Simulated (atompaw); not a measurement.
**Pseudopotential generation for Sn: PAW (atompaw), PBEsol**

Aim: build the potential from the settings below, then test how well it stands in for the atom: scattering, ghost states and the plane-wave cutoff that it needs.

Method: atompaw 4.2.0.5, PBEsol, scalar-relativistic.

## Step 1: Settings

The settings as typed:

- element: tin (Sn, Z = 50)
- type: PAW
- frozen core: [Kr]
- valence charge: 14
- reference configuration: 4d10 5s2 5p2
- partial waves: 5s (bound): rc 1.75 bohr; 5s channel at -0.2 Ry: rc 1.95 bohr; 5p (bound): rc 1.95 bohr; 5p channel at 0.8 Ry: rc 1.95 bohr; 4d (bound): rc 1.20 bohr; 4d channel at -0.15 Ry: rc 1.95 bohr
- local potential: bessel scheme, radius 1.65 bohr
- core correction: smooth core density matched at 1.70 bohr
- augmentation charge: besselshape compensation charge, radius 1.90 bohr; PAW radius 1.95 bohr; waves and projectors: custom polynom2 7 10 vanderbiltortho

An earlier all-electron run gives the scale for the radii.

All-electron outer shells of the reference configuration (PBEsol, scalar-relativistic, ld1.x):

| shell | level (eV) | outermost node (bohr) | outermost maximum (bohr) |
| --- | --- | --- | --- |
| 4s | -133.74 | 0.40 | 0.74 |
| 4p | -89.56 | 0.41 | 0.79 |
| 4d | -25.79 | 0.39 | 0.88 |
| 5s | -10.59 | 0.98 | 2.01 |
| 5p | -3.71 | 1.09 | 2.55 |

## Step 2: Generation

Sn.input

```
Sn 50
GGA-PBESOL scalarrelativistic loggrid 1500 logderivrange -4 5 226
5 5 4 0 0 0
5 1 2
0 0 0
c
c
c
c
v
c
c
c
v
c
v
2
1.95 1.90 1.65 1.70
y
-0.2
n
y
0.8
n
y
-0.15
n
custom polynom2 7 10 vanderbiltortho besselshape
bessel
1.75
1.95
1.95
1.95
1.20
1.95
PWSCFOUT
UPFDX 0.0125d0 UPFXMIN -7.d0 UPFZMESH 50.d0
END
```

Launch:

```sh
atompaw < Sn.input > Sn.log
```

Output in the file Sn (summary file):

```text
 Completed calculations for Sn (AE)

 Exchange-correlation type: GGA, Perdew-Burke-Ernzerhof modified (PBEsol)

 Radial integration grid is logarithmic 
 r0 =   1.7396511E-04 h =   8.6982553E-03   n =      1500 rmax =   8.0000000E+01

 Scalar relativistic calculation

 AEatom converged in  31 iterations
   nz     =  50.00
   delta  =       2.104023676525E-16

 All Electron Orbital energies:         
  n  l      occupancy      energy
  1  0      2.0000000E+00 -2.1313870E+03
  2  0      2.0000000E+00 -3.2178121E+02
  3  0      2.0000000E+00 -6.2076577E+01
  4  0      2.0000000E+00 -9.8300345E+00
  5  0      2.0000000E+00 -7.7875014E-01
  2  1      6.0000000E+00 -2.8891228E+02
  3  1      6.0000000E+00 -5.1337365E+01
  4  1      6.0000000E+00 -6.5828299E+00
  5  1      2.0000000E+00 -2.7259427E-01
  3  2      1.0000000E+01 -3.4793373E+01
  4  2      1.0000000E+01 -1.8956926E+00

 Total energy
   Total                    :   -12348.90558758951192

 ---
 Completed calculations for Sn (SC)

 Exchange-correlation type: GGA, Perdew-Burke-Ernzerhof modified (PBEsol)

 Radial integration grid is logarithmic 
 r0 =   1.7396511E-04 h =   8.6982553E-03   n =      1500 rmax =   8.0000000E+01

 Scalar relativistic calculation

 SCatom converged in   3 iterations
   nz     =  50.00
   delta  =       1.754623159699E-17

 Valence Electron Orbital energies:         
  n  l      occupancy      energy
   5  0      2.0000000E+00 -7.7875014E-01
   5  1      2.0000000E+00 -2.7259427E-01
   4  2      1.0000000E+01 -1.8956926E+00

 Total energy
   Total                    :   -12348.90558759136547
   Valence                  :     -436.24369128601307

 PAW parameters: 
       lmax =            2
         rc =    1.9499126970022849     
        irc =         1073
   rc_shape =    1.9162813758640209     
    rc_vloc =    1.6528510696653060     
    rc_core =    1.7113770483216604     
   Vloc: truncated form - Vps(r)=A.sin(qr)/r for r<rc
   Projector type: improved polynomial pseudization + Vanderbilt ortho.
   Bessel compensation charge shape zeroed at   1.9163E+00

 Number of basis functions     6
 No.   n  nodes  l      Energy         Cp coeff         Occ
  1    5    4    0   -0.7787501E+00 -0.3755362E+02  0.2000000E+01
  2  999    5    0   -0.2000000E+00 -0.5958980E+01  0.0000000E+00
  3    5    3    1   -0.2725943E+00  0.5428984E+04  0.2000000E+01
  4  999    4    1    0.8000000E+00  0.8770921E+03  0.0000000E+00
  5    4    1    2   -0.1895693E+01  0.1230109E+00  0.1000000E+02
  6  999    2    2   -0.1500000E+00  0.1919125E+01  0.0000000E+00

 Eigenvalues of overlap operator (in the basis of projectors):
    1        4.51470235E-01
    2        8.97283276E-01
    3        1.46592938E+00
    4        1.46736928E+01
    5        1.85944984E+03
    6        4.47477466E+03

 Orbital leakage outside PAW augmentation regions
   orb  is_core?  %out_of_sphere
   1 0    T           0.00
   2 0    T           0.00
   3 0    T           0.00
   4 0    T           0.15
   5 0    F          67.31
   2 1    T          -0.00
   3 1    T           0.00
   4 1    T           0.54
   5 1    F          86.69
   3 2    T           0.00
   4 2    F           5.42

 Summary of PAW energies
   Total valence energy     :   -436.22972140944984
   Smooth energy            :     76.71318384000693
   One center               :   -512.94290524945677
   Smooth kinetic           :     50.82942614560346
   Vloc energy              :     10.54868199077746
   Smooth exch-corr         :    -12.56825476664535
   One-center xc            :   -311.40369461829334
```

Run time: 2.4 s. Hardware: 1 thread of AMD EPYC 9R45, shared host.

Partial waves on a coarse radial grid (AE all-electron, PS pseudo):

```
r (bohr)    5p AE    5p PS    4d AE   4d PS
   0.075  -0.1027  -0.0003  -0.1836  0.0015
   0.150   0.0507  -0.0011  -0.4804  0.0108
   0.225   0.1569  -0.0021  -0.5293  0.0320
   0.300   0.1315  -0.0029  -0.3476  0.0644
   0.375   0.0305  -0.0028  -0.0551  0.1073
   0.450  -0.0847  -0.0013   0.2531  0.1636
   0.525  -0.1782   0.0024   0.5239  0.2396
   0.600  -0.2359   0.0088   0.7357  0.3381
   0.675  -0.2570   0.0186   0.8849  0.4507
   0.750  -0.2466   0.0322   0.9773  0.5591
   0.825  -0.2123   0.0498   1.0231  0.6480
   0.900  -0.1615   0.0716   1.0331  0.7216
   0.975  -0.1006   0.0974   1.0168  0.7994
   1.050  -0.0344   0.1270   0.9823  0.8810
   1.125   0.0332   0.1599   0.9359  0.9188
   1.200   0.0997   0.1954   0.8823  0.8823
   1.275   0.1635   0.2329   0.8250  0.8250
   1.350   0.2233   0.2714   0.7664  0.7664
   1.425   0.2785   0.3101   0.7084  0.7084
   1.500   0.3288   0.3482   0.6522  0.6522
   1.575   0.3741   0.3849   0.5984  0.5984
   1.650   0.4144   0.4197   0.5477  0.5477
   1.725   0.4501   0.4521   0.5001  0.5001
   1.800   0.4811   0.4816   0.4559  0.4559
   1.875   0.5080   0.5081   0.4150  0.4150
   1.950   0.5310   0.5310   0.3773  0.3773
```

## Step 3: Scattering by logarithmic derivatives

Taken from the files of the generation run. The phase is arctan(r·u′/u) with u = r·R, unwrapped, with energies in Ry. A pole is an energy at which the radial function vanishes at the test radius. The pseudo phase is shifted by a multiple of π to meet the all-electron one at the reference energy. Levels narrower than the energy grid can be missing from the poles. Where the grid stepped over a known ghost or core level, its pole and its step of π were put in at the level's energy. The last column is the largest difference on the grid between −1 and +1 Ry.

| channel | radius (bohr) | reference (Ry) | poles AE | poles PS | window around the reference with phases within 0.05 rad (Ry) | largest difference near zero (rad) |
| --- | --- | --- | --- | --- | --- | --- |
| s | 1.95 | -0.78 | 4.17 | -0.81, 4.43 | above -0.8 | 3.141 |
| p | 1.95 | -0.27 | none | none | the whole range | 0.000 |
| d | 1.95 | -1.90 | -1.43 | -1.43 | below 3.5 | 0.000 |

Phases (rad) along the scan:

```
E (Ry)    s AE    s PS    d AE    d PS
 -4.00   1.232   4.370   1.265   1.265
 -3.52   1.195   4.333   1.219   1.219
 -3.04   1.144   4.283   1.134   1.134
 -2.56   1.073   4.213   0.884   0.884
 -2.08   0.967   4.106  -0.648  -0.648
 -1.60   0.793   3.933  -1.493  -1.493
 -1.12   0.485   3.626  -1.659  -1.659
 -0.64  -0.028  -0.028  -1.737  -1.737
 -0.16  -0.593  -0.593  -1.793  -1.793
  0.32  -0.964  -0.964  -1.844  -1.844
  0.80  -1.173  -1.172  -1.899  -1.899
  1.28  -1.298  -1.297  -1.966  -1.966
  1.76  -1.381  -1.378  -2.056  -2.055
  2.24  -1.438  -1.435  -2.190  -2.186
  2.72  -1.482  -1.477  -2.410  -2.398
  3.20  -1.517  -1.510  -2.791  -2.758
  3.68  -1.546  -1.537  -3.345  -3.287
  4.16  -1.571  -1.559  -3.839  -3.781
  4.64  -1.593  -1.579  -4.140  -4.093
```

## Step 4: Plane-wave convergence, by spherical Bessel functions

A separate test, outside the generator: the pseudo-atom's Hamiltonian at the reference potential is diagonalised in spherical Bessel functions j_l(qr) that vanish at 20 bohr, with q² up to the cutoff.

Even at 400 Ry an occupied level stays 8 mRy from its reference, so no cutoffs are read. Ghost test: ghost states, bound below the all-electron valence or empty levels of the same l: p at -73.2 eV, s at -11.1 eV.

## Step 5: Outcome

| quantity | value |
| --- | --- |
| cutoffs | not determined |
| bound ghosts | p at -73.17 eV, s at -11.09 eV |
| largest phase difference near zero energy, channels read | 3.141 rad |
| lowest eigenvalue of the overlap (Bessel basis) | 0.036 (s) |
| share of valence orbitals outside the PAW sphere | 5s 67 %, 5p 87 %, 4d 5 % |
| UPF file | written |

What this shows: A bound ghost (p, s) makes it unfit for use: electrons can fall into a state that the atom doesn't have. Even at 400 Ry an occupied level stays 8 mRy from its reference, so no cutoffs are read. Of the channels read, s scatters worst near zero energy, by up to 3.14 rad. A step near π is an extra or missing state, not a misfit of shape. The pseudo curves have a pole with no partner nearby in the atom's: s at -0.81 Ry. These are tests on the free atom; a crystal test is still owed.
